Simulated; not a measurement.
A first try at a nudged elastic band for an internal rotation of H4SeSi, SMILES [SiH3][SeH], using the DFT code, driven from Python.

The script, `h4sesi_neb.py`:
```python
'''Barrier to internal rotation of H4SeSi by a nudged elastic band.'''

from dataclasses import dataclass

import dft as az
import numpy as np


@dataclass
class Options:
    basis: str = 'def2-SVP'
    functional: str = 'b3lyp'
    dispersion: str = 'd3bj'


settings = Options()


def main() -> None:
    geometry = (
        az.Crystal.molecule()
        .atom('Si', (-0.2069, -0.3029, -0.4486))
        .atom('Se', (0.8961, -0.2781, 1.5048))
        .atom('H', (-1.608, 0.3558, -0.2609))
        .atom('H', (-0.3516, -1.6264, -0.945))
        .atom('H', (0.4926, 0.5147, -1.4769))
        .atom('H', (0.8199, 1.2729, 1.5803))
    )

    model = geometry.calculation()
    model = model.basis(gaussian=settings.basis)
    model = model.functional(settings.functional, dispersion=settings.dispersion)
    model = model.hubbard('Si', 'p', u_eff=4.0)
    symbols = [site.symbol for site in geometry.cartesian_sites]
    start = np.array([site.position_ang for site in geometry.cartesian_sites], dtype=float)
    rep = model.relax(force_tolerance=0.005, max_steps=30).run(threads=1).report
    end = np.array(rep['positions_ang'])

    # a third of a turn moves each of the three like atoms to the place of the next
    first, second, third = [2, 3, 4]
    turned = end.copy()
    turned[[first, second, third]] = end[[second, third, first]]
    listed = lambda xyz: [{'symbol': s, 'position_ang': p.tolist()} for s, p in zip(symbols, xyz)]
    deck = model.input().to_dict()
    deck['crystal']['atoms'] = listed(end)
    deck['neb'] = {'final_atoms': listed(turned), 'images': 3, 'initial_path': 'idpp', 'f_tol': 0.03, 'max_iterations': 40}
    rounds = []
    band = az.Session.from_dict(deck).plan().execute(on_event=lambda e: rounds.append(e['data']) if e['event'] == 'neb_iteration' else None)
    for each in rounds:
        print(f'round {each["iteration"]:2d}  largest band force {each["band_force_max_ev_ang"]:.4f} eV/A')
    images = rounds[-1]['images']
    for image in images:
        print(f's = {image["path_coordinate_ang"]:6.3f} A   {23.060548 * (image["lagrangian_ev"] - images[0]["lagrangian_ev"]):8.3f} kcal/mol')


if __name__ == '__main__':
    main()
```

`python h4sesi_neb.py` gives:
```text
Traceback (most recent call last):
  File "h4sesi_neb.py", line 57, in <module>
    main()
    ~~~~^^
  File "h4sesi_neb.py", line 36, in main
    rep = model.relax(force_tolerance=0.005, max_steps=30).run(threads=1).report
          ~~~~~~~~~~~~~~~~~~~~~~~~~~~~~~~~~~~~~~~~~~~~~~~~~~~~^^^^^^^^^^^
  ...
dft.RefusalError: invalid value for `basis.gaussian`: such a run doesn't read hamiltonian.hubbard; remove what it names
```
(Library frames cut from the traceback.)

Why does it end like this?

The fault: a Hubbard U isn't read in a Gaussian basis. The correction:

```diff
--- before
+++ after
@@ -32,6 +32,5 @@
     model = model.functional(settings.functional, dispersion=settings.dispersion)
-    model = model.hubbard('Si', 'p', u_eff=4.0)
     symbols = [site.symbol for site in geometry.cartesian_sites]
     start = np.array([site.position_ang for site in geometry.cartesian_sites], dtype=float)
-    rep = model.relax(force_tolerance=0.005, max_steps=30).run(threads=1).report
+    rep = model.relax(force_tolerance=0.005, max_steps=100).run(threads=1).report
     end = np.array(rep['positions_ang'])
```

The mended script runs so:

`python h4sesi_neb.py` gives:
```text
round  1  largest band force 0.7915 eV/A
round  2  largest band force 0.2766 eV/A
round  3  largest band force 0.2965 eV/A
round  4  largest band force 0.0519 eV/A
round  5  largest band force 0.0139 eV/A
s =  0.000 A      0.000 kcal/mol
s =  0.522 A      0.460 kcal/mol
s =  1.045 A      0.951 kcal/mol
s =  1.569 A      0.445 kcal/mol
s =  2.093 A     -0.000 kcal/mol
```

Caveats:
- The energies are electronic: no zero-point or thermal terms, and the basis set is short of its limit.
- b3lyp holds the VWN-RPA fit, as in Gaussian; the form of ORCA and Turbomole is b3lyp5.
- Finished in 87 s on 1 thread of Arm Neoverse V1 (shared host), peak memory 0.21 GiB.
